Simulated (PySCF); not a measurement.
# SnSiH6O (SMILES [SiH3][O][SnH3]) at MP2/ccECP-aug-cc-pVDZ (core potential)

Aim: the vertical ionisation energy of SnSiH6O at MP2/ccECP-aug-cc-pVDZ (core potential), from 2 runs. 

The calculation is run with PySCF 2.14.0.

## Step 1: The structure to begin with

The species is SnSiH6O (9 atoms), meant as a singlet with charge 0. SMILES: `[SiH3][O][SnH3]`. Geometry: relaxed at PBE0-D4/def2-TZVP.

Bond lengths: Si1–O2 1.627 Å, O2–Sn3 1.963 Å, Si1–H4 1.492 Å, Si1–H5 1.486 Å, Si1–H6 1.492 Å, Sn3–H7 1.699 Å, Sn3–H8 1.705 Å, Sn3–H9 1.705 Å. Some angles: Si1–O2–Sn3 136.6°, O2–Si1–H4 111.4°, O2–Si1–H5 109.0°, O2–Si1–H6 111.4°, O2–Sn3–H7 103.7°, O2–Sn3–H8 106.7°, O2–Sn3–H9 106.7°, H4–Si1–H5 108.8°, H4–Si1–H6 107.4°, H5–Si1–H6 108.8°.

## Step 2: A single-point energy at MP2/ccECP-aug-cc-pVDZ (core potential)

File mol.xyz:

```xyz
9

Si    -0.707500     1.106300    -0.961800
O      0.549600     0.232700    -0.411000
Sn     0.837100    -1.145700     0.956400
H     -1.786000     0.228100    -1.502000
H     -0.233000     2.004100    -2.046400
H     -1.309600     1.937400     0.121200
H      2.493700    -1.499800     0.829900
H     -0.166000    -2.460900     0.544700
H      0.410100    -0.448400     2.452000
```

File job.py:

```python
# [SiH3][O][SnH3]
from pyscf import gto, mp

mol = gto.Mole()
mol.atom = 'mol.xyz'
mol.verbose = 4
mol.max_memory = 1860
mol.ecp = {'Si': 'ccecp', 'O': 'ccecp', 'Sn': 'ccecp', 'H': 'ccecp'}
mol.basis = 'ccecp-aug-cc-pvdz'
mol.build()

mf = mol.RHF()
mf.conv_tol = 1e-10
mf.kernel()
if not mf.converged:
    mf = mf.newton().run(mf.mo_coeff, mf.mo_occ)

pt = mp.MP2(mf).run()
energy = pt.e_tot
print('E(%s) = %.9f' % ('MP2', energy))
```

Run with:

```
$ OMP_NUM_THREADS=1 python job.py
```

The log of the run:

```text
PySCF version 2.14.0

[... 63 lines left out ...]
converged SCF energy = -26.3421780155448
[... 1 line left out ...]
******** <class 'pyscf.mp.mp2.RMP2'> ********
nocc = 10, nmo = 120
E(RMP2) = -26.7480924784021  E_corr = -0.405914462857237
E(SCS-RMP2) = -26.7602978443299  E_corr = -0.418119828785097
E_corr(same-spin) = -0.0795894538195244
E_corr(oppo-spin) = -0.326325009037713
E(MP2) = -26.748092478
```

Run time: 7.8 s. Hardware: 1 thread of Intel Xeon Platinum 8488C (Sapphire Rapids), shared host; peak memory 0.39 GiB.

## Step 3: The doublet cation, same level

File run.py:

```python
from pyscf import gto, scf, mp

molecule = gto.Mole()
molecule.atom = '''
Si      -0.707500       1.106300      -0.961800
O        0.549600       0.232700      -0.411000
Sn       0.837100      -1.145700       0.956400
H       -1.786000       0.228100      -1.502000
H       -0.233000       2.004100      -2.046400
H       -1.309600       1.937400       0.121200
H        2.493700      -1.499800       0.829900
H       -0.166000      -2.460900       0.544700
H        0.410100      -0.448400       2.452000
'''
molecule.verbose = 3
molecule.max_memory = 1860
molecule.ecp = 'ccecp'
molecule.spin = 1
molecule.basis = 'ccecp-aug-cc-pvdz'
molecule.charge = 1
molecule.build()

mf = scf.UHF(molecule)
mf.conv_tol = 1e-10
mf.kernel()
if not mf.converged:
    mf = mf.newton().run(mf.mo_coeff, mf.mo_occ)

pt = mp.MP2(mf).run()
etot = pt.e_tot
print('Final energy', etot)
```

Run with:

```
$ OMP_NUM_THREADS=1 python run.py
```

The log of the run:

```text
converged SCF energy = -25.9964990809998  <S^2> = 0.76455162  2S+1 = 2.0144991
E(UMP2) = -26.3409648052212  E_corr = -0.344465724221409
E(SCS-UMP2) = -26.3569309042629  E_corr = -0.360431823263113
Final energy -26.340964805221212
```

Run time: 12 s. Hardware: 1 thread of Intel Xeon Platinum 8488C (Sapphire Rapids), shared host; peak memory 0.39 GiB.

## Step 4: Outcome

Level: MP2/ccECP-aug-cc-pVDZ (core potential).

| quantity | value |
| --- | --- |
| singlet SnSiH6O: total energy | -26.74809 Eh |
| singlet SnSiH6O: dipole moment (Hartree–Fock density) | 2.20 D |
| singlet SnSiH6O: HOMO energy (Hartree–Fock orbitals) | -11.69 eV |
| singlet SnSiH6O: LUMO energy (Hartree–Fock orbitals) | 0.62 eV |
| singlet SnSiH6O: HOMO–LUMO gap (Hartree–Fock orbitals) | 12.31 eV |
| singlet SnSiH6O: correlation energy | -405.9 mEh |
| doublet cation: total energy | -26.34096 Eh |
| doublet cation: HOMO energy (Hartree–Fock orbitals) (highest over α and β) | -17.42 eV |
| doublet cation: LUMO energy (Hartree–Fock orbitals) (lowest over α and β) | -6.90 eV |
| doublet cation: correlation energy | -344.5 mEh |
| doublet cation: ⟨S²⟩ of the reference determinant | 0.765 |
| vertical ionisation energy (to the doublet cation) | 11.079 eV |

What this shows: The vertical ionisation energy comes to 11.08 eV (255 kcal/mol).
